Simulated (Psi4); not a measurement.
# C2H3I (vinyl iodide) at PBE/def2-TZVP (core potential, sweep point 3)

Aim: the vertical singlet–triplet gap of C2H3I (vinyl iodide) at PBE/def2-TZVP (core potential, sweep point 3), from 2 runs. 

Program for the calculation: Psi4 1.11.

## (1) The structure to begin with

The species is C2H3I (6 atoms), meant as a singlet with charge 0. SMILES: `C=CI`. The coordinates come from a GFN2-xTB relaxation.

Bond lengths: C1–C2 1.314 Å, C2–I3 2.108 Å, C1–H4 1.077 Å, C1–H5 1.078 Å, C2–H6 1.077 Å. Angles: C1–C2–I3 123.3°, C1–C2–H6 124.0°, I3–C2–H6 112.7°, C2–C1–H4 122.8°, C2–C1–H5 120.5°, H4–C1–H5 116.7°.

## (2) The energy at PBE/def2-TZVP (core potential, sweep point 3)

Contents of input.dat:

```
memory 1.6 GB

molecule molecule1 {
  0 1
  C     -1.17848990     0.14080349    -0.85784117
  C      0.69362397     0.30203493     0.76630284
  I      3.50721830    -2.49082911     1.14702596
  H     -1.41083173    -1.43844063    -2.11894990
  H     -2.57138813     1.62206532    -0.97844350
  H      0.95984859     1.86434710     2.04190577
  units bohr
  symmetry c1
}

set {
  basis                def2-TZVP
  puream               true
  scf_type             pk
  dft_radial_points    99
  dft_spherical_points 590
}

E, wfn = energy('pbe', return_wfn=True)
```

Started as:

```bash
psi4 -n 1 input.dat output.dat
```

output.dat, cut to the lines that bear on the results:

```text
[...]
    !!!  WARNING: ECP capability is in beta. Please check occupations closely.  !!!
[...]
  Running in c1 symmetry.
[...]
  Nuclear repulsion =  104.687587684075496
[...]
  Multiplicity = 1
[...]
  Nalpha       = 20
  Nbeta        = 20
[...]
    Number of basis functions: 130
[...]
   @RKS iter   1:  -375.10373478796367   -2.02212e+00   8.13364e-03 DIIS/ADIIS
[...]
   @RKS iter  10:  -375.60288918355855   -1.36635e-08   2.75907e-07 DIIS
[...]
    Orbital Energies [Eh]
    ---------------------
    Doubly Occupied:
       1A     -9.935442     2A     -9.895813     3A     -6.611592
       4A     -4.679651     5A     -4.668046     6A     -4.667515
       7A     -1.816737     8A     -1.813258     9A     -1.812965
      10A     -1.803388    11A     -1.803383    12A     -0.727944
      13A     -0.636675    14A     -0.524151    15A     -0.432353
      16A     -0.392933    17A     -0.313700    18A     -0.294078
      19A     -0.235250    20A     -0.222239
[...]
  @RKS Final Energy:  -375.60288918355855
   => Energetics <=
    Nuclear Repulsion Energy =            104.6875876840754955
    One-Electron Energy =                -830.0817202607415766
    Two-Electron Energy =                 383.8256472197552966
    DFT Exchange-Correlation Energy =     -34.0344038266478108
    Empirical Dispersion Energy =           0.0000000000000000
    VV10 Nonlocal Energy =                  0.0000000000000000
    Total Energy =                       -375.6028891835585455
[...]
 Multipole Moments:
 ------------------------------------------------------------------------------------
     Multipole            Electronic (a.u.)      Nuclear  (a.u.)        Total (a.u.)
 ------------------------------------------------------------------------------------
 L = 1.  Multiply by 2.5417464519 to convert [e a0] to [Debye]
 Dipole X            :         31.2297714          -31.6073340           -0.3775627
 Dipole Y            :        -22.3378661           22.6586394            0.3207733
 Dipole Z            :         10.1056110          -10.1933912           -0.0877803
 Magnitude           :                                                    0.5031446
[...]
```

Run time: 17 s. Hardware: 1 thread of AMD EPYC 9R14 (Zen 4), shared host; peak memory 0.9 GiB.

## (3) The triplet, same level

Contents of job.in:

```
memory 1600 mb

molecule {
  0 3
  C     -1.17848990     0.14080349    -0.85784117
  C      0.69362397     0.30203493     0.76630284
  I      3.50721830    -2.49082911     1.14702596
  H     -1.41083173    -1.43844063    -2.11894990
  H     -2.57138813     1.62206532    -0.97844350
  H      0.95984859     1.86434710     2.04190577
  units bohr
  symmetry c1
}

set basis def2-TZVP
set reference uks
set puream true
set scf_type pk
set dft_radial_points 99
set dft_spherical_points 590
set maxiter 150

e, wfn = energy("pbe", return_wfn=True)
```

Started as:

```bash
psi4 job.in job.out -n 1
```

job.out, cut to the lines that bear on the results:

```text
[...]
    !!!  WARNING: ECP capability is in beta. Please check occupations closely.  !!!
[...]
  Running in c1 symmetry.
[...]
  Nuclear repulsion =  104.687587684075496
[...]
  Multiplicity = 3
[...]
  Nalpha       = 21
  Nbeta        = 19
[...]
    Number of basis functions: 130
[...]
   @UKS iter   1:  -374.89569880297830   -1.81408e+00   8.37170e-03 ADIIS/DIIS
[...]
   @UKS iter  17:  -375.45003022712081   -1.17836e-08   6.70223e-07 DIIS
[...]
   @S^2 Observed:                2.006238567E+00
[...]
    Orbital Energies [Eh]
    ---------------------
    Alpha Occupied:
       1A     -9.922155     2A     -9.885054     3A     -6.636904
       4A     -4.702102     5A     -4.697349     6A     -4.691591
       7A     -1.840495     8A     -1.839434     9A     -1.834868
      10A     -1.831093    11A     -1.830249    12A     -0.742213
      13A     -0.655739    14A     -0.522094    15A     -0.430873
      16A     -0.392512    17A     -0.321879    18A     -0.314921
      19A     -0.253288    20A     -0.252938    21A     -0.078335
    Alpha Virtual:
      22A     -0.072890    23A      0.043350    24A      0.063456
      25A      0.086206    26A      0.126622    27A      0.135138
[...]
  @UKS Final Energy:  -375.45003022712081
   => Energetics <=
    Nuclear Repulsion Energy =            104.6875876840754955
    One-Electron Energy =                -829.4882073166744476
    Two-Electron Energy =                 383.4153547901740922
    DFT Exchange-Correlation Energy =     -34.0647653846959884
    Empirical Dispersion Energy =           0.0000000000000000
    VV10 Nonlocal Energy =                  0.0000000000000000
    Total Energy =                       -375.4500302271208056
[...]
 Multipole Moments:
 ------------------------------------------------------------------------------------
     Multipole            Electronic (a.u.)      Nuclear  (a.u.)        Total (a.u.)
 ------------------------------------------------------------------------------------
 L = 1.  Multiply by 2.5417464519 to convert [e a0] to [Debye]
 Dipole X            :         31.7189137          -31.6073340            0.1115797
 Dipole Y            :        -22.6453351           22.6586394            0.0133043
 Dipole Z            :         10.2909090          -10.1933912            0.0975178
 Magnitude           :                                                    0.1487842
[...]
```

Wall time 37 s (1 thread of AMD EPYC 9R14 (Zen 4), shared host); peak memory 0.9 GiB.

## (4) What came out

Level: PBE/def2-TZVP (core potential, sweep point 3).

| quantity | value |
| --- | --- |
| singlet: total energy | -375.60289 Eh |
| singlet: dipole moment | 1.28 D |
| singlet: HOMO energy | -6.05 eV |
| singlet: LUMO energy | -1.69 eV |
| singlet: HOMO–LUMO gap | 4.36 eV |
| triplet: total energy | -375.45003 Eh |
| triplet: dipole moment | 0.38 D |
| triplet: HOMO energy (highest over α and β) | -2.13 eV |
| triplet: ⟨S²⟩ | 2.006 |
| vertical energy of the triplet above the singlet | 4.160 eV |

In words: At this shape the triplet lies 4.16 eV (401 kJ/mol) above the singlet.
